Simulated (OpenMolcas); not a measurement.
# Si: a chain of runs

We compute a series of 9 runs (ROHF/cc-pVDZ, CASSCF(4,4)/cc-pVDZ, CASPT2(4,4)/cc-pVDZ, CASPT2[IPEA 0](4,4)/cc-pVDZ, SC-NEVPT2(4,4)/cc-pVDZ, PC-NEVPT2(4,4)/cc-pVDZ, MC-PDFT[tPBE](4,4)/cc-pVDZ, MC-PDFT[ftPBE](4,4)/cc-pVDZ, and more) of Si. 

The calculation is run with OpenMolcas 26.06.

52 further runs of the same task are left out: 52 set aside as unsound or not needed.

### 1 The energy at ROHF/cc-pVDZ (run 1)

Contents of step1.inp:

```
>>> EXPORT MOLCAS_PRINT=2

&GATEWAY
 BasLib
 $CurrDir
 Coord
 1
 angstrom
 Si       0.000000       0.000000       0.000000
 Basis
 cc-pVDZ
 Group
 NoSym

&SEWARD

&SCF
 UHF
 Spin
 3
 PrOrbitals
 1 1

&RASSCF
 FileOrb
 $Project.UnaOrb
 Spin
 3
 Nactel
 2 0 0
 Inactive
 6
 Ras2
 2
 OutOrbitals
 Canonical
 OrbListing
 Nothing
```

The basis set cc-pVDZ is read from a file made from the Basis Set Exchange's data (not shown).

The run is started by

```console
export MOLCAS_MEM=1860
pymolcas step1.inp > step1.log
```

Output:

```text
--- Start Module: gateway ---
[...]
--- Stop Module: gateway /rc=_RC_ALL_IS_WELL_ ---
[...]
      Basis functions           18
[...]
--- Start Module: scf ---
[...]
       Convergence after  19 Iterations
[...]
::    Total SCF energy                               -288.8500765667
[...]
      Total spin, S                                     1.0036455473
[...]
--- Stop Module: scf /rc=_RC_ALL_IS_WELL_ ---
--- Start Module: rasscf ---
[...]
      Number of active orbitals                  2
[...]
      Spin quantum number                      1.0
[...]
      Active orbitals                            2
[...]
      Number of CSFs                             1
[...]
      Number of root(s) required                 1
[...]
      Convergence after  7 iterations
[...]
      printout of CI-coefficients larger than  0.05 for root  1
      energy=    -288.846437
      conf/sym  11     Coeff  Weight
             1  uu   1.00000 1.00000
      Natural orbitals and occupation numbers for root  1
      sym 1:   1.000000   1.000000
      ************************************************************************************************************************
      *                                                    Final results                                                     *
[...]
::    RASSCF root number  1 Total energy:   -288.84643692
[...]
      Total electronic charge=   14.000000
      Total            charge=   -0.000000
[...]
      Dipole Moment (debye):
      Origin of the operator (angstrom)=    0.0000    0.0000    0.0000
                   X= -5.2097E-14               Y=  7.8959E-14               Z= -7.7556E-14           Total=  1.2233E-13
      Quadrupole Moment (debye*angstrom):
[...]
--- Stop Module: rasscf /rc=_RC_ALL_IS_WELL_ ---
[...]
```

Run time: 2.2 s. Hardware: 1 thread of Arm Neoverse V2, shared host; peak memory 0.37 GiB.

### 2 The Si atom: a single-point energy at CASSCF(4,4)/cc-pVDZ (run 2)

Contents of step2.inp:

```
* Si CASSCF
&GATEWAY
BasLib=$CurrDir
Coord
1
angstrom
Si       0.000000       0.000000       0.000000
Basis=cc-pVDZ
Group=NoSym
&SEWARD
&RASSCF
FileOrb=$CurrDir/step1.RasOrb
Spin=3
Nactel=4 0 0
Inactive=5
Ras2=4
OrbListing=Nothing
```

The basis set cc-pVDZ is read from a file made from the Basis Set Exchange's data (not shown).

Run the same way, it converges to -288.85968 Eh (log not shown).

Runs 3 to 8 aren't shown in full; the table further down has their settings and results.

### 3 The Si atom: a single-point energy at MRCI(4,4)/cc-pVDZ (run 9)

Contents of step9.input:

```
* Si MRCI

&GATEWAY
  BasLib
  $CurrDir
  Coord
  1
  angstrom
  Si       0.000000       0.000000       0.000000
  Basis
  cc-pVDZ
  Group
  NoSym

&SEWARD

&RASSCF
  FileOrb
  $CurrDir/step2.RasOrb
  Spin
  3
  Nactel
  4 0 0
  Inactive
  5
  Ras2
  4
  OrbListing
  Nothing

&MOTRA
  LumOrb
  Frozen
  5

&GUGA
  Electrons
  4
  Spin
  3
  Inactive
  0
  Active
  4
  CIAll
  1

&MRCI
  SDCI
```

The basis set cc-pVDZ is read from a file made from the Basis Set Exchange's data (not shown).

Run the same way, it converges to -288.91462 Eh (log not shown).

### 4 All runs side by side

```
run                        level   active rule  inactive  energy (Eh)  dipole moment (D) of the reference  wall time
  1                 ROHF/cc-pVDZ             –         –  -288.846437                                0.00      2.2 s
  2          CASSCF(4,4)/cc-pVDZ  full valence         5  -288.859676                                0.00      1.5 s
  3          CASPT2(4,4)/cc-pVDZ  full valence         5  -288.897904                                0.00      1.5 s
  4  CASPT2[IPEA 0](4,4)/cc-pVDZ  full valence         5  -288.905684                                0.00      1.5 s
  5       SC-NEVPT2(4,4)/cc-pVDZ  full valence         5  -288.900983                                0.00      1.5 s
  6       PC-NEVPT2(4,4)/cc-pVDZ  full valence         5  -288.901135                                0.00      1.5 s
  7   MC-PDFT[tPBE](4,4)/cc-pVDZ  full valence         5  -289.213454                                0.00      1.7 s
  8  MC-PDFT[ftPBE](4,4)/cc-pVDZ  full valence         5  -289.278672                                0.00      1.7 s
  9            MRCI(4,4)/cc-pVDZ  full valence         5  -288.914623                                0.00      1.6 s
```

### 5 Outcome

| quantity | value |
| --- | --- |
| Si atom, run 9: total energy | -288.91462 Eh |
| Si atom, run 9: dipole moment (CASSCF density) | 0.00 D |

**Reading.** Below the ROHF energy at the same shape and in the same basis (cc-pVDZ): CASSCF(4,4) -13.2 mEh; CASPT2(4,4) -51.5 mEh; CASPT2[IPEA 0](4,4) -59.2 mEh; SC-NEVPT2(4,4) -54.5 mEh; PC-NEVPT2(4,4) -54.7 mEh; MRCI(4,4) -68.2 mEh. Active-space methods hold only the correlation inside their space unless a perturbation or CI step follows. All runs together took 15 s, the longest 2.2 s.
